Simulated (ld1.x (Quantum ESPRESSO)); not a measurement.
# Pseudopotential generation for rhenium: TM, PBE

Do these settings give a usable potential? It is generated, then checked for transferability, scattering, ghosts and hardness.

The numbers are computed with ld1.x (Quantum ESPRESSO) 7.5 (PBE, scalar-relativistic, spin-unpolarised reference atom).

**1. Starting point**

The settings as typed:

- element: rhenium (Re, Z = 75)
- type: norm-conserving Troullier–Martins (Kleinman–Bylander form)
- frozen core: [Xe] 4f14
- valence charge: 7
- reference configuration: 5d5 6s1.5 6p0 (charge +0.5)
- partial waves: 6s (bound): rc 2.70 bohr; 6p (bound, empty): rc 2.55 bohr; 5d (bound): rc 1.70 bohr
- local potential: the d channel
- core correction: Bessel-smoothed model core inside 1.35 bohr

**2. Generation**

Contents of Re.in:

```
 &input
   title='Re', zed=75., rel=1, dft='PBE', iswitch=3,
   config='[Xe] 4f14 5d5 6s1.5 6p0',
   nld=3, rlderiv=2.95, eminld=-3.0, emaxld=5.0, deld=0.02
 /
 &inputp
   pseudotype=2, tm=.true., lloc=2,
   nlcc=.true., new_core_ps=.true., rcore=1.35,
   file_pseudopw='Re.UPF', file_wfcaegen='ae.wfc', file_wfcncgen='nc.wfc', file_beta='beta', file_chi='chi'
 /
3
6S  1  0   1.50   0.00  2.70  2.70  0.0
6P  2  1   0.00   0.00  2.55  2.55  0.0
5D  3  2   5.00   0.00  1.70  1.70  0.0
 &test
   configts(1)='5d5 6s1.5 6p0'
 /
```

Started as:

```bash
$ ld1.x < Re.in > Re.out
```

The output, Re.out (without the banner and most projector matrices):

```text
     Program LD1 v.7.5
     --------------------------- All-electron run ----------------------------

     Re
     scalar relativistic calculation

     atomic number is 75.00
     dft =PBE   lsd =0 sic =0 latt =0  beta=0.20 tr2=1.0E-14
     Exchange-correlation= PBE
                           (   1   4   3   4   0   0   0)
     mesh =1275 r(mesh) = 100.23444 a.u. xmin = -7.00 dx = 0.01250
     1 Ry =  13.60569312 eV, c = 137.03599908

     n l     nl                  e(Ry)          e(Ha)          e(eV)
     1 0     1S 1( 2.00)     -5267.7526     -2633.8763    -71671.4259
     2 0     2S 1( 2.00)      -913.5420      -456.7710    -12429.3724
     2 1     2P 1( 6.00)      -797.1722      -398.5861    -10846.0803
     3 0     3S 1( 2.00)      -211.7130      -105.8565     -2880.5017
     3 1     3P 1( 6.00)      -177.4055       -88.7027     -2413.7246
     4 0     4S 1( 2.00)       -44.3993       -22.1997      -604.0835
     4 1     4P 1( 6.00)       -33.1487       -16.5743      -451.0106
     3 2     3D 1(10.00)      -138.5452       -69.2726     -1885.0038
     5 0     5S 1( 2.00)        -6.5406        -3.2703       -88.9891
     5 1     5P 1( 6.00)        -3.7311        -1.8656       -50.7646
     4 2     4D 1(10.00)       -19.0407        -9.5204      -259.0620
     4 3     4F 1(14.00)        -3.3838        -1.6919       -46.0386
     5 2     5D 1( 5.00)        -0.6635        -0.3317        -9.0273
     6 0     6S 1( 1.50)        -0.6777        -0.3389        -9.2206
     6 1     6P 1( 0.00)        -0.2955        -0.1478        -4.0211

     final scf error:  6.5E-15 reached in  38 iterations

     Etot =  -33384.185965 Ry,  -16692.092983 Ha, -454214.989401 eV

     Ekin =   36900.180451 Ry,   18450.090226 Ha,  502052.531400 eV
     Encl =  -82627.535120 Ry,  -41313.767560 Ha,-1124204.886352 eV
     Eh   =   13003.733447 Ry,    6501.866724 Ha,  176924.806737 eV
     Exc  =    -660.564743 Ry,    -330.282372 Ha,   -8987.441186 eV

     normalization and overlap integrals

     s(1S/1S) =  1.000000  <r> =   0.0180  <r2> =    0.0004  r(max) =   0.0112
     s(2S/2S) =  1.000000  <r> =   0.0762  <r2> =    0.0069  r(max) =   0.0644
     s(2P/2P) =  1.000000  <r> =   0.0683  <r2> =    0.0057  r(max) =   0.0527
     s(3S/3S) =  1.000000  <r> =   0.1974  <r2> =    0.0446  r(max) =   0.1818
     s(3P/3P) =  1.000000  <r> =   0.1979  <r2> =    0.0454  r(max) =   0.1795
     s(4S/4S) =  1.000000  <r> =   0.4405  <r2> =    0.2190  r(max) =   0.4148
     s(4P/4P) =  1.000000  <r> =   0.4686  <r2> =    0.2497  r(max) =   0.4306
     s(3D/3D) =  1.000000  <r> =   0.1792  <r2> =    0.0376  r(max) =   0.1470
     s(5S/5S) =  1.000000  <r> =   1.0358  <r2> =    1.2052  r(max) =   0.9347
     s(5P/5P) =  1.000000  <r> =   1.2081  <r2> =    1.6547  r(max) =   1.0592
     s(4D/4D) =  1.000000  <r> =   0.5000  <r2> =    0.2895  r(max) =   0.4415
     s(4F/4F) =  1.000000  <r> =   0.5805  <r2> =    0.4194  r(max) =   0.4148
     s(5D/5D) =  1.000000  <r> =   1.8901  <r2> =    4.2992  r(max) =   1.4120
     s(6S/6S) =  1.000000  <r> =   2.9597  <r2> =    9.9493  r(max) =   2.5093
     s(6P/6P) =  1.000000  <r> =   4.1511  <r2> =   19.8076  r(max) =   3.3872

     ------------------------ End of All-electron run ------------------------

     --------------------- Generating NC pseudopotential ---------------------

      Generating local pot.: lloc=2, matching radius rcloc =   1.7000

      Computing core charge for nlcc:

       r > 1.36 : true rho core
      Core charge pseudized with two Bessel functions
      Integrated core pseudo-charge :  17.29

      Wfc   6S  rcut= 2.671  Using Troullier-Martins method

      Wfc   6P  rcut= 2.541  Using Troullier-Martins method

     ------------------- End of pseudopotential generation -------------------

     [... the all-electron block is printed once more ...]


     Computing logarithmic derivative in   2.93375
     Computing logarithmic derivative in   2.93375
     Computing the partial wave expansion
     R is outside the sphere for l=    0 j= 0.00
     R is outside the sphere for l=    1 j= 0.00
       no projector for channel:   2

     ---------------------- Testing the pseudopotential ----------------------

     Re
     scalar relativistic calculation

     atomic number is 75.00   valence charge is  7.00
     dft =PBE   lsd =0 sic =0 latt =0  beta=0.20 tr2=1.0E-14
     mesh =1275 r(mesh) = 100.23444 xmin = -7.00 dx = 0.01250

     n l     nl             e AE (Ry)        e PS (Ry)    De AE-PS (Ry)
     3 2     5D   1( 5.00)       -0.66349       -0.66349       -0.00000
     1 0     6S   1( 1.50)       -0.67770       -0.67770        0.00000
     2 1     6P   1( 0.00)       -0.29555       -0.29554       -0.00000

     eps = 4.1E-15  iter = 10

     Etot =  -33384.185965 Ry,  -16692.092983 Ha, -454214.989401 eV
     Etotps =   -54.509289 Ry,     -27.254645 Ha,    -741.636660 eV

     Ekin =      18.456319 Ry,       9.228160 Ha,     251.111013 eV
     Encl =     -52.178565 Ry,     -26.089282 Ha,    -709.925538 eV
     Ehrt =      18.002608 Ry,       9.001304 Ha,     244.937956 eV
     Ecxc =     -39.585319 Ry,     -19.792659 Ha,    -538.585698 eV
     (Ecc =     -32.836671 Ry,     -16.418335 Ha,    -446.765665 eV)
     Epseu=       0.795667 Ry,       0.397834 Ha,      10.825606 eV

     ---------------------- End of pseudopotential test ----------------------
```

It took 1.9 s on 1 thread of Neoverse-V1, shared host. (Generation and the later configuration tests together.)

All-electron and pseudo partial waves u(r) = r·R(r), from the program's wave files:

```csv
r (bohr),5d AE,5d PS,6p AE,6p PS
0.135,0.2147,0.0037,-0.0920,0.0031
0.270,-0.2063,0.0286,0.0717,0.0121
0.405,-0.3463,0.0889,0.1277,0.0261
0.540,-0.1580,0.1881,0.0083,0.0437
0.675,0.1225,0.3168,-0.1274,0.0635
0.810,0.3743,0.4563,-0.2097,0.0838
0.945,0.5615,0.5852,-0.2311,0.1036
1.080,0.6838,0.6862,-0.2052,0.1224
1.215,0.7526,0.7510,-0.1488,0.1406
1.350,0.7812,0.7803,-0.0757,0.1592
1.485,0.7816,0.7815,0.0039,0.1796
1.620,0.7632,0.7632,0.0835,0.2034
1.755,0.7327,0.7327,0.1590,0.2321
1.890,0.6952,0.6952,0.2283,0.2664
2.025,0.6539,0.6539,0.2902,0.3061
2.160,0.6112,0.6112,0.3445,0.3491
2.295,0.5684,0.5684,0.3911,0.3918
2.430,0.5266,0.5266,0.4303,0.4304
2.565,0.4864,0.4864,0.4627,0.4627
2.700,0.4480,0.4480,0.4887,0.4887
2.835,0.4118,0.4118,0.5088,0.5088
2.970,0.3778,0.3778,0.5235,0.5235
3.105,0.3460,0.3460,0.5337,0.5337
3.240,0.3164,0.3164,0.5395,0.5395
3.375,0.2890,0.2890,0.5417,0.5417
3.510,0.2636,0.2636,0.5407,0.5407
```

**3. Testing the new file in other configurations**

Contents of Re.test.in:

```
 &input
   title='Re', zed=75., rel=1, dft='PBE', iswitch=2,
   config='[Xe] 4f14 5d5 6s1.5 6p0'
 /
 &test
   file_pseudo='Re.UPF', nconf=8,
   configts(1)='5d5 6s1.5 6p0',
   configts(2)='5d5 6s2 6p0',
   configts(3)='5d5 6s1 6p0',
   configts(4)='5d5 6s0 6p0',
   configts(5)='5d4 6s0 6p0',
   configts(6)='5d5 6s0 6p1',
   configts(7)='5d6 6s1 6p0',
   configts(8)='5d6 6s0 6p0'
 /
```

Started as:

```bash
$ ld1.x < Re.test.in > Re.test.out
```

Re.test.out, the pseudopotential blocks, each with the warnings that came before it:

```text
     ---------------------- Testing the pseudopotential ----------------------

     Re
     scalar relativistic calculation

     atomic number is 75.00   valence charge is  7.00
     dft =PBE   lsd =0 sic =0 latt =0  beta=0.20 tr2=1.0E-14
     mesh =1275 r(mesh) = 100.23444 xmin = -7.00 dx = 0.01250

     n l     nl             e AE (Ry)        e PS (Ry)    De AE-PS (Ry)
     3 2     5D   1( 5.00)       -0.66349       -0.66349       -0.00000
     1 0     6S   1( 1.50)       -0.67770       -0.67770        0.00000
     2 1     6P   1( 0.00)       -0.29555       -0.29554       -0.00000

     eps = 8.8E-15  iter =  9

     Etot =  -33384.185965 Ry,  -16692.092983 Ha, -454214.989401 eV
     Etotps =   -54.509289 Ry,     -27.254644 Ha,    -741.636652 eV

     Ekin =      18.456320 Ry,       9.228160 Ha,     251.111022 eV
     Encl =     -52.178565 Ry,     -26.089282 Ha,    -709.925538 eV
     Ehrt =      18.002608 Ry,       9.001304 Ha,     244.937955 eV
     Ecxc =     -39.585319 Ry,     -19.792659 Ha,    -538.585698 eV
     (Ecc =     -32.836671 Ry,     -16.418335 Ha,    -446.765665 eV)
     Epseu=       0.795667 Ry,       0.397834 Ha,      10.825606 eV

     ---------------------- End of pseudopotential test ----------------------

     ---------------------- Testing the pseudopotential ----------------------

     Re
     [...]
     n l     nl             e AE (Ry)        e PS (Ry)    De AE-PS (Ry)
     3 2     5D   1( 5.00)       -0.39444       -0.39531        0.00087
     1 0     6S   1( 2.00)       -0.43681       -0.43628       -0.00053
     2 1     6P   1( 0.00)       -0.09693       -0.09651       -0.00041

     eps = 2.4E-15  iter = 11

     Etot =  -33384.463864 Ry,  -16692.231932 Ha, -454218.770407 eV
     Etotps =   -54.787154 Ry,     -27.393577 Ha,    -745.417202 eV
     dEtot_ae =      -0.277899 Ry
     dEtot_ps =      -0.277865 Ry,   Delta E=      -0.000033 Ry

     [...]
     ---------------------- End of pseudopotential test ----------------------

     ---------------------- Testing the pseudopotential ----------------------

     Re
     [...]
     n l     nl             e AE (Ry)        e PS (Ry)    De AE-PS (Ry)
     3 2     5D   1( 5.00)       -0.95120       -0.95040       -0.00080
     1 0     6S   1( 1.00)       -0.93218       -0.93295        0.00077
     2 1     6P   1( 0.00)       -0.51217       -0.51241        0.00024

     eps = 6.6E-15  iter = 11

     Etot =  -33383.784153 Ry,  -16691.892077 Ha, -454209.522475 eV
     Etotps =   -54.107154 Ry,     -27.053577 Ha,    -736.165335 eV
     dEtot_ae =       0.401812 Ry
     dEtot_ps =       0.402134 Ry,   Delta E=      -0.000323 Ry

     [...]
     ---------------------- End of pseudopotential test ----------------------

     Warning: n=2, l=1 expected 0 nodes, found 1
     ---------------------- Testing the pseudopotential ----------------------

     Re
     [...]
     n l     nl             e AE (Ry)        e PS (Ry)    De AE-PS (Ry)
     3 2     5D   1( 5.00)       -1.57405       -1.57240       -0.00165
     1 0     6S   1( 0.00)       -1.47497       -1.47831        0.00334
     2 1     6P   1( 0.00)       -0.98431       -1.04789        0.06357  !

     eps = 6.4E-16  iter =  9

     Etot =  -33382.584513 Ry,  -16691.292256 Ha, -454193.200530 eV
     Etotps =   -52.905199 Ry,     -26.452600 Ha,    -719.811908 eV
     dEtot_ae =       1.601453 Ry
     dEtot_ps =       1.604089 Ry,   Delta E=      -0.002637 Ry

     [...]
     ---------------------- End of pseudopotential test ----------------------

     ---------------------- Testing the pseudopotential ----------------------

     Re
     [...]
     n l     nl             e AE (Ry)        e PS (Ry)    De AE-PS (Ry)
     3 2     5D   1( 4.00)       -2.42984       -2.44328        0.01343  !
     1 0     6S   1( 0.00)       -2.16150       -2.16689        0.00539  !
     2 1     6P   1( 0.00)       -1.57807       -2.00481        0.42673  !

     eps = 2.6E-16  iter =  7

     Etot =  -33380.590613 Ry,  -16690.295306 Ha, -454166.072145 eV
     Etotps =   -50.906228 Ry,     -25.453114 Ha,    -692.614514 eV
     dEtot_ae =       3.595352 Ry
     dEtot_ps =       3.603061 Ry,   Delta E=      -0.007709 Ry

     [...]
     ---------------------- End of pseudopotential test ----------------------

     ---------------------- Testing the pseudopotential ----------------------

     Re
     [...]
     n l     nl             e AE (Ry)        e PS (Ry)    De AE-PS (Ry)
     3 2     5D   1( 5.00)       -1.04989       -1.05329        0.00340
     1 0     6S   1( 0.00)       -1.00221       -1.00539        0.00318
     2 1     6P   1( 1.00)       -0.56827       -0.56916        0.00088

     eps = 3.9E-15  iter =  9

     Etot =  -33383.357375 Ry,  -16691.678688 Ha, -454203.715864 eV
     Etotps =   -53.678953 Ry,     -26.839476 Ha,    -730.339357 eV
     dEtot_ae =       0.828590 Ry
     dEtot_ps =       0.830336 Ry,   Delta E=      -0.001746 Ry

     [...]
     ---------------------- End of pseudopotential test ----------------------

     ---------------------- Testing the pseudopotential ----------------------

     Re
     [...]
     n l     nl             e AE (Ry)        e PS (Ry)    De AE-PS (Ry)
     3 2     5D   1( 6.00)       -0.29430       -0.29183       -0.00247
     1 0     6S   1( 1.00)       -0.38937       -0.39210        0.00273
     2 1     6P   1( 0.00)       -0.07827       -0.07721       -0.00106

     eps = 5.8E-15  iter = 10

     Etot =  -33384.394530 Ry,  -16692.197265 Ha, -454217.827071 eV
     Etotps =   -54.715225 Ry,     -27.357613 Ha,    -744.438564 eV
     dEtot_ae =      -0.208565 Ry
     dEtot_ps =      -0.205937 Ry,   Delta E=      -0.002628 Ry

     [...]
     ---------------------- End of pseudopotential test ----------------------

     ---------------------- Testing the pseudopotential ----------------------

     Re
     [...]
     n l     nl             e AE (Ry)        e PS (Ry)    De AE-PS (Ry)
     3 2     5D   1( 6.00)       -0.82340       -0.81866       -0.00474
     1 0     6S   1( 0.00)       -0.86352       -0.86828        0.00476
     2 1     6P   1( 0.00)       -0.47052       -0.47407        0.00355

     eps = 3.6E-15  iter = 10

     Etot =  -33383.773216 Ry,  -16691.886608 Ha, -454209.373661 eV
     Etotps =   -54.089961 Ry,     -27.044980 Ha,    -735.931410 eV
     dEtot_ae =       0.412749 Ry
     dEtot_ps =       0.419328 Ry,   Delta E=      -0.006578 Ry

     [...]
     ---------------------- End of pseudopotential test ----------------------
```

Energies count from the reference configuration 5d5 6s1.5 6p0; the error is all-electron less pseudo. A star marks tests that logged a warning.

| valence configuration | charge | ΔE all-electron (eV) | error AE − PS (meV) |
| --- | --- | --- | --- |
| 5d5 6s2 6p0 | 0 | -3.781 | -0.4 |
| 5d5 6s1 6p0 | +1 | 5.467 | -4.4 |
| 5d5 6s0 6p0 * | +2 | 21.789 | -36 |
| 5d4 6s0 6p0 | +3 | 48.917 | -105 |
| 5d5 6s0 6p1 | +1 | 11.274 | -24 |
| 5d6 6s1 6p0 | 0 | -2.838 | -36 |
| 5d6 6s0 6p0 | +1 | 5.616 | -89 |

**4. Scattering by logarithmic derivatives**

Taken from the files of the generation run. The phase is arctan(r·u′/u) with u = r·R, unwrapped, with energies in Ry. A pole is an energy at which the radial function vanishes at the test radius. The pseudo phase is shifted by a multiple of π to meet the all-electron one at the reference energy. Levels narrower than the energy grid can be missing from the poles. The last column is the largest difference on the grid between −1 and +1 Ry.

```tsv
channel	radius (bohr)	reference (Ry)	poles AE	poles PS	window around the reference with phases within 0.05 rad (Ry)	largest difference near zero (rad)
s	2.93	-0.68	0.81	0.76	below 2.2	0.007
p	2.93	-0.30	2.19	-0.71, 2.32	-0.6 to 4.4	3.064
d	2.93	-0.66	-0.35, 4.60	-0.35, 4.53	the whole range	0.002
```

Phases (rad) along the scan:

```csv
E (Ry),p AE,p PS,d AE,d PS
-3.00,1.361,4.483,1.358,1.358
-2.52,1.330,4.455,1.333,1.333
-2.04,1.291,4.415,1.294,1.294
-1.56,1.232,4.352,1.219,1.219
-1.08,1.129,4.234,0.953,0.953
-0.60,0.897,0.943,-1.269,-1.269
-0.12,0.169,0.178,-1.679,-1.679
0.36,-0.916,-0.875,-1.814,-1.815
0.84,-1.298,-1.269,-1.963,-1.965
1.32,-1.445,-1.424,-2.276,-2.284
1.80,-1.526,-1.508,-3.235,-3.266
2.28,-1.581,-1.566,-4.152,-4.168
2.76,-1.626,-1.614,-4.441,-4.449
3.24,-1.669,-1.661,-4.564,-4.569
3.72,-1.719,-1.718,-4.633,-4.638
4.20,-1.788,-1.809,-4.681,-4.686
4.68,-1.907,-2.018,-4.718,-4.723
```

**5. Plane-wave convergence, by spherical Bessel functions**

A separate test, outside the generator: the pseudo-atom's Hamiltonian at the reference potential is diagonalised in spherical Bessel functions j_l(qr) that vanish at 20 bohr, with q² up to the cutoff.

All-electron valence levels (Ry): 6s -0.6777, 6p -0.2955, 5d -0.6635. The lowest levels of each channel (Ry) by cutoff; the last column sums, over occupied levels, occupation times the distance from the level at 400 Ry. A positive value at high cutoff is not a bound level.

```csv
cutoff (Ry),s #1,s #2,p #1,p #2,d #1,f #1,Σ f·Δε (mRy)
8,-1.9858,-0.6711,-0.2957,-0.0418,-0.3110,0.0321,1772.5
12,-3.2452,-0.6751,-0.2964,-0.0418,-0.4727,0.0321,958.1
18,-3.8259,-0.6775,-0.5625,-0.2952,-0.6095,0.0321,270.1
30,-3.9087,-0.6776,-0.7083,-0.2955,-0.6608,0.0321,13.5
35,-3.9089,-0.6777,-0.7102,-0.2955,-0.6631,0.0321,2.0
40,-3.9092,-0.6777,-0.7106,-0.2955,-0.6634,0.0321,0.7
50,-3.9099,-0.6777,-0.7108,-0.2955,-0.6634,0.0321,0.5
400,-3.9102,-0.6777,-0.7116,-0.2955,-0.6635,0.0321,0.0
```

The sum stays within 10 mRy from 35 Ry and within 1 mRy from 40 Ry. The sum leaves out empty levels, which can need more. Ghost test: ghost states, bound below the all-electron valence or empty levels of the same l: s at -53.2 eV, p at -9.7 eV.

**6. What came out**

| quantity | value |
| --- | --- |
| cutoffs for 10 and 1 mRy, occupied levels | 35 Ry and 40 Ry |
| bound ghosts | s at -53.20 eV, p at -9.68 eV |
| largest test error (AE − PS) | -105 meV, for 5d4 6s0 6p0 |
| largest phase difference near zero energy, channels read | 3.064 rad |

What this shows: It has a bound ghost (s, p), a state that the atom doesn't have, and that rules the file out. By total energies transferability is fair for so large an energy: the largest error is 105 meV on 48.9 eV, for 5d4 6s0 6p0. That test lies far up in energy; among those under 40 eV, nearer to bonding, the largest error is 89 meV. It counts as soft on the atom at that tolerance, with 35 Ry needed at the looser tolerance. The slowest occupied level is 5d: taken alone it needs 35 Ry to come within 1 mRy, against 18 Ry for 6s. Of the channels read, p scatters worst near zero energy, by up to 3.06 rad. A step near π is an extra or missing state, not a misfit of shape. The pseudo curves have a pole with no partner nearby in the atom's: p at -0.71 Ry.
